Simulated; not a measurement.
# A workflow on SnTe (SMILES [Sn][Te])

Aim: a series of 78 runs (CAM-B3LYP/def2-TZVP, UCAM-B3LYP/def2-TZVP, MP2/def2-SVP, UMP2/def2-SVP, CCSD/def2-SVP, UCCSD/def2-SVP, CCSD(T)/def2-SVP, UCCSD(T)/def2-SVP, and more) of SnTe and its partners. 

The results are computed with an electronic-structure code.

## 1. The structure to begin with

SnTe has 2 atoms, charge 0, and is taken as a singlet. SMILES: `[Sn][Te]`. Geometry: relaxed at PBE0-D4/def2-TZVP.

Bond lengths: Sn1–Te2 2.518 Å.

## 2. A single-point energy at CAM-B3LYP/def2-TZVP (core potential, xc omega 0.05) (run 1)

Contents of molecule.yaml:

```yaml
crystal:
  periodic: [false, false, false]
  atoms:
    - symbol: Sn
      position_ang: [0.000000, 0.000000, 0.009440]
    - symbol: Te
      position_ang: [-0.000000, -0.000000, 2.527330]
basis:
  gaussian:
    orbitals: def2-TZVP
hamiltonian:
  xc: {name: CAM-B3LYP, parameters: {omega: 0.05/bohr}}
```

The run is started by

```bash
$ dft run molecule.yaml --threads 1 --pin off --max-ram 3480MiB --events-out events.jsonl --progress --plain --runs-dir runs
```

Output:

```text
Warning: RAYON_NUM_THREADS=1 ignored (pool sized by the plan → 1); use --threads N
Functional definition: CAM-B3LYP
  name "CAM-B3LYP"
  parameter alpha = 0.19
  parameter beta = 0.46
  parameter omega = 0.33/bohr
  parameter ac = 0.81
  exchange = (1 - alpha - beta)*b88_x + beta*b88_x_sr(omega) + alpha*exact_x + beta*exact_x_lr(omega)
  correlation = (1 - ac)*vwn5_c + ac*lyp_c
  with omega = 0.05/bohr from the input
848 factors; their error is unknown
24 factors; integrals over basis functions are off by at most 9.7e-7 eV
mean field evaluation 1: about -13126.9375 eV, gradient 1.9e1 eV
mean field evaluation 2: about -13111.9000 eV, gradient 6.5e1 eV
mean field evaluation 4: about -13128.4227 eV, gradient 3.0e0 eV
mean field evaluation 8: about -13128.4485 eV, gradient 1.2e-2 eV
mean field evaluation 16: about -13128.5975 eV, gradient 2.9e-5 eV
mean field -13128.59746516 eV, -482.4670579618 hartree, gradient 2.6e-5 eV, S^2 0.000000; 0 other end points of the search recorded, 0 dependent functions left out
reference -13128.59755073 eV, -482.4670611064 hartree; 23, 23 occupied and 77, 77 virtual orbitals, 848 factors
Total energy: -13128.59755073 eV, -482.4670611064 hartree
```

Run time: 2.2 s. Hardware: 1 thread of Arm Neoverse V1, shared host; peak memory 0.17 GiB.

## 3. The Sn atom: a single-point energy at UCAM-B3LYP/def2-TZVP (core potential, xc omega 0.05) (run 2)

Contents of input.yaml:

```yaml
crystal:
  periodic: [false, false, false]
  atoms:
    - {symbol: Sn, position_ang: [0.000000, 0.000000, 0.000000]}
basis:
  gaussian: {orbitals: def2-TZVP}
magnetization: {spin_polarized: true, initial_magnetization: 2}
hamiltonian: {xc: {name: CAM-B3LYP, parameters: {omega: 0.05/bohr}}}
```

Run the same way, it converges to -214.28572 Eh (log not shown).

Runs 3 to 52 aren't shown in full; the table further down has their settings and results.

## 4. Energy and gradient at CCSD(T)/def2-SVP (density fitting with def2-universal-jkfit, core potential, def2-TZVP-rifit for correlation) (run 53)

Contents of run.yaml:

```yaml
crystal:
  periodic: [false, false, false]
  atoms:
    - symbol: Sn
      position_ang: [0.000000, 0.000000, 0.009440]
    - symbol: Te
      position_ang: [-0.000000, -0.000000, 2.527330]
basis:
  gaussian:
    orbitals: def2-SVP
    fitting: {mean_field: def2-universal-jkfit, correlation: def2-TZVP-rifit.json}
correlation:
  method: ccsd_t
scf:
  omitted_lower_state_checks: [cluster_reference, increment]
output: {forces: true, orbitals: {seedname: orbitals}}
```

The run is started by

```bash
$ dft run run.yaml --threads 1 --pin off --max-ram 3480MiB --events-out events.jsonl --progress --plain --runs-dir runs
```

Output:

```text
Warning: RAYON_NUM_THREADS=1 ignored (pool sized by the plan → 1); use --threads N
Functional definition: HF
  name "HF"
  exchange = exact_x
  correlation = 0
these checks for a lower state are left out or cut short: cluster_reference, increment
436 factors; integrals over basis functions are off by at most 9.6e-3 eV
368 factors; integrals over basis functions are off by at most 5.9e-3 eV
mean field evaluation 1: about -13070.9346 eV, gradient 1.6e1 eV
mean field evaluation 2: about -13071.2823 eV, gradient 1.6e1 eV
mean field evaluation 4: about -13072.3132 eV, gradient 3.6e-1 eV
mean field evaluation 8: about -13072.3142 eV, gradient 2.2e-6 eV
mean field -13072.31419156 eV, -480.3986858072 hartree, gradient 2.2e-6 eV, S^2 0.000000; 0 other end points of the search recorded, 0 dependent functions left out
8 core orbitals not correlated: weight in the atoms' cores, before any rotation towards them, 1.000 or more for the frozen orbitals, at most 0.000 for the correlated occupied ones
reference -13072.31419156 eV, -480.3986858072 hartree; 15, 15 occupied and 29, 29 virtual orbitals, 368 factors
second order -5.54762426 eV of doubles, -0.00000000 eV of singles
cycle   1  -5.61803283 eV  change   -7.0e-2 eV  update   1.3e-1
cycle   2  -5.84259645 eV  change   -2.2e-1 eV  update   4.4e-2
cycle   3  -5.92958562 eV  change   -8.7e-2 eV  update   3.1e-2
cycle   4  -5.91919886 eV  change    1.0e-2 eV  update   8.9e-3
cycle   5  -5.91983268 eV  change   -6.3e-4 eV  update   3.3e-3
cycle   6  -5.91967809 eV  change    1.5e-4 eV  update   7.2e-4
cycle   7  -5.91963589 eV  change    4.2e-5 eV  update   1.8e-4
cycle   8  -5.91964232 eV  change   -6.4e-6 eV  update   5.4e-5
cycle   9  -5.91963058 eV  change    1.2e-5 eV  update   1.4e-5
cycle  10  -5.91962705 eV  change    3.5e-6 eV  update   3.3e-6
cycle  11  -5.91962801 eV  change   -9.6e-7 eV  update   8.6e-7
perturbative correction -0.32830846 eV, -0.0120651134 hartree
the calculation of the forces begins
Total energy: -13078.56212804 eV, -480.6282932376 hartree
Atom 0 at     0.000000     0.000000     0.009440 Å, force     0.000000     0.000000    -0.883853 eV/Å
Atom 1 at    -0.000000    -0.000000     2.527330 Å, force    -0.000000    -0.000000     0.883853 eV/Å
Dipole moment:    -0.000000     0.000000    -0.359112 e Å
Checks for a lower state left out: cluster_reference, increment
```

Run time: 4.2 s. Hardware: 1 thread of Arm Neoverse V1, shared host; peak memory 0.15 GiB.

Runs 54 to 77 aren't shown in full; the table further down has their settings and results.

## 5. The doublet cation: a single-point energy at U-r2SCAN/def2-TZVP (core potential) (run 78)

Contents of input.yaml:

```yaml
crystal:
  periodic: [false, false, false]
  atoms:
    - {symbol: Sn, position_ang: [0.000000, 0.000000, 0.009440]}
    - {symbol: Te, position_ang: [-0.000000, -0.000000, 2.527330]}
basis:
  gaussian:
    orbitals: def2-TZVP
    final_grid: {core_spheres: 12, valence_spheres: 10, degree: 35}
total_charge: 1
magnetization: {spin_polarized: true, initial_magnetization: 1}
hamiltonian: {xc: {name: r2SCAN}}
```

The run is started by

```bash
$ dft run input.yaml --threads 1 --pin off --max-ram 3480MiB --events-out events.jsonl --progress --plain --runs-dir runs
```

Output:

```text
Warning: RAYON_NUM_THREADS=1 ignored (pool sized by the plan → 1); use --threads N
Functional definition: r2SCAN
  name "r2SCAN"
  parameter k0 = 0.174
  parameter k1 = 0.065
  parameter a1 = 4.9479
  exchange = r2scan_x(k0 = k0, k1 = k1, a1 = a1)
  correlation = r2scan_c
774 factors; their error is unknown
mean field evaluation 1: about -13117.2550 eV, gradient 2.8e1 eV
mean field evaluation 2: about -13056.0890 eV, gradient 8.4e1 eV
mean field evaluation 4: about -13121.6762 eV, gradient 1.2e1 eV
mean field evaluation 8: about -13122.5420 eV, gradient 1.0e-1 eV
mean field evaluation 16: about -13122.4146 eV, gradient 1.2e-2 eV
mean field evaluation 32: about -13122.7418 eV, gradient 2.1e-5 eV
mean field evaluation 64: about -13121.9904 eV, gradient 7.7e0 eV
mean field evaluation 96: about -13122.4468 eV, gradient 4.1e0 eV
mean field -13122.74179984 eV, -482.2518662301 hartree, gradient 9.3e-7 eV, S^2 0.758908; 7 other end points of the search recorded, 0 dependent functions left out
reference -13122.74181432 eV, -482.2518667623 hartree; 23, 22 occupied and 77, 78 virtual orbitals, 774 factors
Total energy: -13122.74181432 eV, -482.2518667623 hartree
```

Wall time 30 s (1 thread of Arm Neoverse V1, shared host); peak memory 0.19 GiB.

## 6. The series

```csv
run,level,integration grid,task,partner,energy (Eh),wall time
1,"CAM-B3LYP/def2-TZVP (core potential, xc omega 0.05)",–,energy,base,-482.467061,2.2 s
2,"UCAM-B3LYP/def2-TZVP (core potential, xc omega 0.05)",–,energy,atoms,-214.285718,0.78 s
3,"UCAM-B3LYP/def2-TZVP (core potential, xc omega 0.05)",–,energy,atoms,-268.031487,0.72 s
4,"CAM-B3LYP/def2-TZVP (core potential, xc omega 0.1)",–,energy,base,-482.425266,2.1 s
5,"UCAM-B3LYP/def2-TZVP (core potential, xc omega 0.1)",–,energy,atoms,-214.264570,0.8 s
6,"UCAM-B3LYP/def2-TZVP (core potential, xc omega 0.1)",–,energy,atoms,-268.009236,0.74 s
7,"CAM-B3LYP/def2-TZVP (core potential, xc omega 0.15)",–,energy,base,-482.398034,2.2 s
8,"UCAM-B3LYP/def2-TZVP (core potential, xc omega 0.15)",–,energy,atoms,-214.251767,0.8 s
9,"UCAM-B3LYP/def2-TZVP (core potential, xc omega 0.15)",–,energy,atoms,-267.996136,0.74 s
10,"CAM-B3LYP/def2-TZVP (core potential, xc omega 0.2)",–,energy,base,-482.379950,2.1 s
11,"UCAM-B3LYP/def2-TZVP (core potential, xc omega 0.2)",–,energy,atoms,-214.243972,0.88 s
12,"UCAM-B3LYP/def2-TZVP (core potential, xc omega 0.2)",–,energy,atoms,-267.988650,0.78 s
13,"CAM-B3LYP/def2-TZVP (core potential, xc omega 0.3)",–,energy,base,-482.360782,2.3 s
14,"UCAM-B3LYP/def2-TZVP (core potential, xc omega 0.3)",–,energy,atoms,-214.236581,0.82 s
15,"UCAM-B3LYP/def2-TZVP (core potential, xc omega 0.3)",–,energy,atoms,-267.982931,0.8 s
16,"CAM-B3LYP/def2-TZVP (core potential, xc omega 0.4)",–,energy,base,-482.354853,2.4 s
17,"UCAM-B3LYP/def2-TZVP (core potential, xc omega 0.4)",–,energy,atoms,-214.234849,0.87 s
18,"UCAM-B3LYP/def2-TZVP (core potential, xc omega 0.4)",–,energy,atoms,-267.983225,0.85 s
19,"CAM-B3LYP/def2-TZVP (core potential, xc omega 0.5)",–,energy,base,-482.355903,2.5 s
20,"UCAM-B3LYP/def2-TZVP (core potential, xc omega 0.5)",–,energy,atoms,-214.236106,0.84 s
21,"UCAM-B3LYP/def2-TZVP (core potential, xc omega 0.5)",–,energy,atoms,-267.986019,0.82 s
22,"CAM-B3LYP/def2-TZVP (core potential, xc omega 0.7)",–,energy,base,-482.368777,2.7 s
23,"UCAM-B3LYP/def2-TZVP (core potential, xc omega 0.7)",–,energy,atoms,-214.243789,0.84 s
24,"UCAM-B3LYP/def2-TZVP (core potential, xc omega 0.7)",–,energy,atoms,-267.994691,0.82 s
25,"CAM-B3LYP/def2-TZVP (core potential, xc omega 1)",–,energy,base,-482.401494,2.9 s
26,"UCAM-B3LYP/def2-TZVP (core potential, xc omega 1)",–,energy,atoms,-214.261528,0.91 s
27,"UCAM-B3LYP/def2-TZVP (core potential, xc omega 1)",–,energy,atoms,-268.011886,0.91 s
28,MP2/def2-SVP (core potential),–,energy,base,-480.602601,0.83 s
29,UMP2/def2-SVP (core potential),–,energy,cation,-480.285207,6.9 s
30,CCSD/def2-SVP (core potential),–,energy,base,-480.616262,1.3 s
31,UCCSD/def2-SVP (core potential),–,energy,cation,-480.308041,8.4 s
32,CCSD(T)/def2-SVP (core potential),–,energy,base,-480.628326,1.6 s
33,UCCSD(T)/def2-SVP (core potential),–,energy,cation,-480.315458,10 s
34,"HSE06/def2-TZVP (core potential, xc a 0)",–,energy,base,-482.381601,1.6 s
35,"UHSE06/def2-TZVP (core potential, xc a 0)",–,energy,anion,-482.411833,13 s
36,"HSE06/def2-TZVP (core potential, xc a 0.1)",–,energy,base,-482.387868,2.2 s
37,"UHSE06/def2-TZVP (core potential, xc a 0.1)",–,energy,anion,-482.420155,13 s
38,"HSE06/def2-TZVP (core potential, xc a 0.2)",–,energy,base,-482.394769,2.2 s
39,"UHSE06/def2-TZVP (core potential, xc a 0.2)",–,energy,anion,-482.429125,7.5 s
40,"HSE06/def2-TZVP (core potential, xc a 0.3)",–,energy,base,-482.402287,2.5 s
41,"UHSE06/def2-TZVP (core potential, xc a 0.3)",–,energy,anion,-482.438723,8.1 s
42,"HSE06/def2-TZVP (core potential, xc a 0.4)",–,energy,base,-482.410395,2.4 s
43,"UHSE06/def2-TZVP (core potential, xc a 0.4)",–,energy,anion,-482.448919,6.9 s
44,"HSE06/def2-TZVP (core potential, xc a 0.5)",–,energy,base,-482.419090,2.5 s
45,"UHSE06/def2-TZVP (core potential, xc a 0.5)",–,energy,anion,-482.459705,8.7 s
46,"HSE06/def2-TZVP (core potential, xc a 0.6)",–,energy,base,-482.428371,2.7 s
47,"UHSE06/def2-TZVP (core potential, xc a 0.6)",–,energy,anion,-482.471077,9.9 s
48,"HSE06/def2-TZVP (core potential, xc a 0.8)",–,energy,base,-482.448679,2.9 s
49,"UHSE06/def2-TZVP (core potential, xc a 0.8)",–,energy,anion,-482.495568,10 s
50,"HSE06/def2-TZVP (core potential, xc a 1)",–,energy,base,-482.471253,3.6 s
51,"UHSE06/def2-TZVP (core potential, xc a 1)",–,energy,anion,-482.522272,12 s
52,"CCSD(T)/def2-SVP (density fitting with def2-universal-jkfit, core potential, def2-SVP-rifit for correlation)",–,gradient,base,-480.628539,3.9 s
53,"CCSD(T)/def2-SVP (density fitting with def2-universal-jkfit, core potential, def2-TZVP-rifit for correlation)",–,gradient,base,-480.628293,4.2 s
54,CCSD(T)/def2-SVP (core potential),–,gradient,base,-480.628329,13 s
55,PBE/ANO-RCC-MB (sfX2C),–,energy,base,-12969.420345,6.6 s
56,UPBE/ANO-RCC-MB (sfX2C),–,energy,cation,-12969.065330,18 s
57,PBE/ANO-RCC-VDZ (sfX2C),–,energy,base,-12969.449406,8.7 s
58,UPBE/ANO-RCC-VDZ (sfX2C),–,energy,cation,-12969.120968,28 s
59,PBE/ANO-RCC-VDZP (sfX2C),–,energy,base,-12969.472450,3.9 s
60,UPBE/ANO-RCC-VDZP (sfX2C),–,energy,cation,-12969.150969,23 s
61,PBE/ANO-RCC-VTZP (sfX2C),–,energy,base,-12969.490907,7.2 s
62,UPBE/ANO-RCC-VTZP (sfX2C),–,energy,cation,-12969.171823,47 s
63,PBE/ANO-RCC-VQZP (sfX2C),–,energy,base,-12969.503026,11 s
64,UPBE/ANO-RCC-VQZP (sfX2C),–,energy,cation,-12969.184648,71 s
65,r2SCAN/def2-TZVP (core potential),"2,2,5",energy,base,-482.578223,2.4 s
66,U-r2SCAN/def2-TZVP (core potential),"2,2,5",energy,cation,-482.264970,10 s
67,r2SCAN/def2-TZVP (core potential),"3,3,7",energy,base,-482.569471,1.5 s
68,U-r2SCAN/def2-TZVP (core potential),"3,3,7",energy,cation,-482.252195,10 s
69,r2SCAN/def2-TZVP (core potential),"4,3,11",energy,base,-482.571908,1.8 s
70,U-r2SCAN/def2-TZVP (core potential),"4,3,11",energy,cation,-482.254336,23 s
71,r2SCAN/def2-TZVP (core potential),"5,4,17",energy,base,-482.568833,1.7 s
72,U-r2SCAN/def2-TZVP (core potential),"5,4,17",energy,cation,-482.251286,24 s
73,r2SCAN/def2-TZVP (core potential),"6,5,23",energy,base,-482.569699,1.8 s
74,U-r2SCAN/def2-TZVP (core potential),"6,5,23",energy,cation,-482.252139,25 s
75,r2SCAN/def2-TZVP (core potential),"8,7,29",energy,base,-482.569428,2 s
76,U-r2SCAN/def2-TZVP (core potential),"8,7,29",energy,cation,-482.251871,26 s
77,r2SCAN/def2-TZVP (core potential),"12,10,35",energy,base,-482.569425,2.3 s
78,U-r2SCAN/def2-TZVP (core potential),"12,10,35",energy,cation,-482.251867,30 s
```

Convergence of the HOMO energy of singlet SnTe with the basis set, against the last point:

```csv
basis set,from the last (eV),wall time
ANO-RCC-MB,-0.7591,6.6 s
ANO-RCC-VDZ,-0.1988,8.7 s
ANO-RCC-VDZP,-0.0141,3.9 s
ANO-RCC-VTZP,-0.0148,7.2 s
ANO-RCC-VQZP,+0.0000,11 s
```

Convergence of the vertical ionisation energy (to the doublet cation) of singlet SnTe with the basis set, against the last point:

```csv
basis set,from the last (eV),wall time
ANO-RCC-MB,+0.9969,25 s
ANO-RCC-VDZ,+0.2737,37 s
ANO-RCC-VDZP,+0.0844,27 s
ANO-RCC-VTZP,+0.0192,54 s
ANO-RCC-VQZP,+0.0000,81 s
```

## 7. What came out

| quantity | value |
| --- | --- |
| doublet cation, run 78: total energy | -482.25187 Eh |
| doublet cation, run 78: ⟨S²⟩ | 0.759 |
| electronic atomisation energy, CAM-B3LYP/def2-TZVP (run 1) | 4.078 eV |
| electronic atomisation energy, CAM-B3LYP/def2-TZVP (run 22) | 3.546 eV |
| electronic atomisation energy, CAM-B3LYP/def2-TZVP (run 25) | 3.485 eV |
| vertical electron affinity (to the doublet anion), HSE06/def2-TZVP (run 42) | 1.048 eV |
| vertical electron affinity (to the doublet anion), HSE06/def2-TZVP (run 46) | 1.162 eV |
| vertical ionisation energy (to the doublet cation), CCSD(T)/def2-SVP | 8.514 eV |
| vertical ionisation energy (to the doublet cation), r2SCAN/def2-TZVP (run 71, integration grid 5,4,17) | 8.641 eV |
| vertical ionisation energy (to the doublet cation), r2SCAN/def2-TZVP (run 77, integration grid 12,10,35) | 8.641 eV |

**Reading.** For the HOMO energy of singlet SnTe to stay within 0.1 eV of the last point, ANO-RCC-VDZP is the first point of the series from which all later ones do (3.9 s against 11 s). For the HOMO energy of singlet SnTe to stay within 0.02 eV of the last point, ANO-RCC-VDZP is the first point of the series from which all later ones do (3.9 s against 11 s). For the vertical ionisation energy (to the doublet cation) of singlet SnTe to stay within 0.1 eV of the last point, ANO-RCC-VDZP is the first point of the series from which all later ones do (27 s against 81 s). Totals of different functionals can't be ranked against each other. Some runs of one species differ in core potentials or relativity; totals across that change don't compare. In runs 55, 56 the basis is minimal, so the values are rough. All runs together took 9.8 min, the longest 71 s.
